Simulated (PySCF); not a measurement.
# C2HF5 (pentafluoroethane): levels of theory compared

Wanted: a comparison of 4 runs (HF/STO-3G, HF/3-21G, B3LYP/6-31G*, MP2/def2-SVP) of C2HF5 (pentafluoroethane). 

Program for the calculation: PySCF 2.14.0.

**1. The molecule**

C2HF5 has 8 atoms, charge 0, and is taken as a singlet. SMILES: `FC(F)C(F)(F)F`. The coordinates come from a PBE0-D4/def2-TZVP relaxation.

Bond lengths: F1–C2 1.342 Å, C2–F3 1.342 Å, C2–C4 1.535 Å, C4–F5 1.331 Å, C4–F6 1.325 Å, C4–F7 1.331 Å, C2–H8 1.094 Å. Some angles: F1–C2–F3 109.0°, F1–C2–C4 109.0°, F3–C2–C4 109.0°, C2–C4–F5 109.6°, C2–C4–F6 111.5°, C2–C4–F7 109.6°, F5–C4–F6 108.8°, F5–C4–F7 108.5°, F6–C4–F7 108.8°, F1–C2–H8 109.7°.

**2. Energy and forces at HF/STO-3G (run 1)**

calc.py

```python
import pyscf.grad
from pyscf import gto, scf

mol = gto.M(
    atom='''
F    1.108900  -0.553860   1.234420
C    0.191970  -0.710550   0.267130
F   -0.910270  -1.264250   0.795780
C   -0.167930   0.666540  -0.306450
F    0.918210   1.227580  -0.833280
F   -0.654150   1.470010   0.628030
F   -1.077870   0.524920  -1.267700
H    0.591130  -1.360390  -0.517920
''',
    basis='sto-3g',
    charge=0,
    max_memory=1860,
    verbose=4,
    spin=0,
)

hf = scf.RHF(mol)
hf.conv_tol = 1e-10
hf.kernel()
if not hf.converged:
    hf = hf.newton().run(hf.mo_coeff, hf.mo_occ)

energy = hf.e_tot
print(f'total energy: {energy:.8f} hartree')
grad = hf.Gradients().kernel()
hf.analyze()
```

Started as:

```bash
$ OMP_NUM_THREADS=1 python calc.py
```

Output:

```text
PySCF version 2.14.0

[... 63 lines left out ...]
total energy: -565.57523513 hartree
[... 17 lines left out ...]
DFT Exchange-Correlation Energy =      -61.994379701727325
[... 7 lines left out ...]
MO #6   energy= -11.3028322295077  occ= 2
[... 5 lines left out ...]
MO #12  energy= -1.51341318542807  occ= 2
[... 5 lines left out ...]
MO #18  energy= -0.656818951588631 occ= 2
[... 5 lines left out ...]
MO #24  energy= -0.499612811067201 occ= 2
[... 5 lines left out ...]
MO #30  energy= 0.498066366458843  occ= 0
[... 5 lines left out ...]
MO #36  energy= 0.706871569995924  occ= 0
[... 47 lines left out ...]
Dipole moment(X, Y, Z, Debye):  0.39068, -0.69764, -0.66824
```

Run time: 3.9 s. Hardware: 1 thread of Intel Xeon at 2.50GHz (Skylake/Cascade Lake), shared host; peak memory 0.12 GiB.

**3. Energy and gradient at HF/3-21G (run 2)**

run.py

```python
import pyscf.grad
from pyscf import gto, scf

mol = gto.M(
    atom='''
F      1.108900    -0.553860     1.234420
C      0.191970    -0.710550     0.267130
F     -0.910270    -1.264250     0.795780
C     -0.167930     0.666540    -0.306450
F      0.918210     1.227580    -0.833280
F     -0.654150     1.470010     0.628030
F     -1.077870     0.524920    -1.267700
H      0.591130    -1.360390    -0.517920
''',
    verbose=4,
    basis='3-21g',
    max_memory=1860,
    spin=0,
)

mf = scf.RHF(mol)
mf.conv_tol = 1e-10
mf.kernel()
if not mf.converged:
    mf = mf.newton().run(mf.mo_coeff, mf.mo_occ)

e_final = mf.e_tot
print(f'total energy: {e_final:.8f} hartree')
grad = mf.Gradients().kernel()
dip = mf.dip_moment()
pop, q = mf.mulliken_pop()
```

Started as:

```bash
$ OMP_NUM_THREADS=1 python run.py
```

Output:

```text
PySCF version 2.14.0

[... 62 lines left out ...]
converged SCF energy = -570.408398609438
total energy: -570.40839861 hartree
[... 11 lines left out ...]
Dipole moment(X, Y, Z, Debye):  0.71800, -1.25849, -1.26643
[... 74 lines left out ...]
charge of    7H =      0.24979
```

Run time: 4.8 s. Hardware: 1 thread of Intel Xeon at 2.50GHz (Skylake/Cascade Lake), shared host; peak memory 0.13 GiB.

Run 3 isn't shown in full; the table further down has it.

**4. Energy and forces at MP2/def2-SVP (run 4)**

calc.py

```python
# FC(F)C(F)(F)F
import pyscf.grad
from pyscf import gto, scf, mp

mol = gto.M(
    atom='''
F        1.108900      -0.553860       1.234420
C        0.191970      -0.710550       0.267130
F       -0.910270      -1.264250       0.795780
C       -0.167930       0.666540      -0.306450
F        0.918210       1.227580      -0.833280
F       -0.654150       1.470010       0.628030
F       -1.077870       0.524920      -1.267700
H        0.591130      -1.360390      -0.517920
''',
    verbose=3,
    charge=0,
    basis='def2-svp',
    max_memory=1860,
)

mf = scf.RHF(mol)
mf.conv_tol = 1e-10
mf.kernel()
if not mf.converged:
    mf = mf.newton().run(mf.mo_coeff, mf.mo_occ)

pt = mp.MP2(mf, frozen=7).run()
energy = pt.e_tot
print('E(%s) = %.9f' % ('MP2', energy))
grad = pt.Gradients().kernel()
dip = mf.dip_moment()
pop, q = mf.mulliken_pop()
```

Started as:

```bash
$ OMP_NUM_THREADS=1 python calc.py
```

Output:

```text
converged SCF energy = -573.056812170469
[... 11 lines left out ...]
Dipole moment(X, Y, Z, Debye):  0.67670, -1.18277, -1.19891
[... 112 lines left out ...]
charge of    7H =      0.05894
```

It took 36 s on 1 thread of Intel Xeon at 2.50GHz (Skylake/Cascade Lake), shared host; peak memory 0.71 GiB.

**5. All runs side by side**

| run | level | Cartesian functions | integration grid | energy (Eh) | dipole moment (D) of the reference | HOMO energy (eV) | LUMO energy (eV) | wall time |
| --- | --- | --- | --- | --- | --- | --- | --- | --- |
| 1 | HF/STO-3G | no | – | -565.575235 | 1.04 | -10.44 | 13.55 | 3.9 s |
| 2 | HF/3-21G | no | – | -570.408399 | 1.92 | -14.88 | 6.87 | 4.8 s |
| 3 | B3LYP/6-31G* (Cartesian functions) | yes | 5 | -576.007035 | 1.30 | -9.68 | 2.41 | 80 s |
| 4 | MP2/def2-SVP | no | – | -574.229777 | 1.82 | -15.33 | 5.02 | 36 s |

**6. Summary of results**

| quantity | value |
| --- | --- |
| run 4: total energy | -574.22978 Eh |
| run 4: dipole moment (Hartree–Fock density) | 1.82 D |
| run 4: HOMO energy (Hartree–Fock orbitals) | -15.33 eV |
| run 4: LUMO energy (Hartree–Fock orbitals) | 5.02 eV |
| run 4: HOMO–LUMO gap (Hartree–Fock orbitals) | 20.35 eV |
| run 4: correlation energy (7 core orbitals frozen) | -1173.0 mEh |
| run 4: largest force on an atom | 0.264 eV/Å |

**Reading.** Over runs 1, 2, 3 the dipole moment (its size) runs from 1.04 D (HF/STO-3G) to 1.92 D (HF/3-21G). Over runs 1, 2, 3 the HOMO–LUMO gap runs from 12.09 eV (B3LYP/6-31G*) to 23.99 eV (HF/STO-3G). The two ends differ in method and basis. In run 1 the basis is minimal, so the values are rough. All runs together took 2.1 min, the longest 80 s.
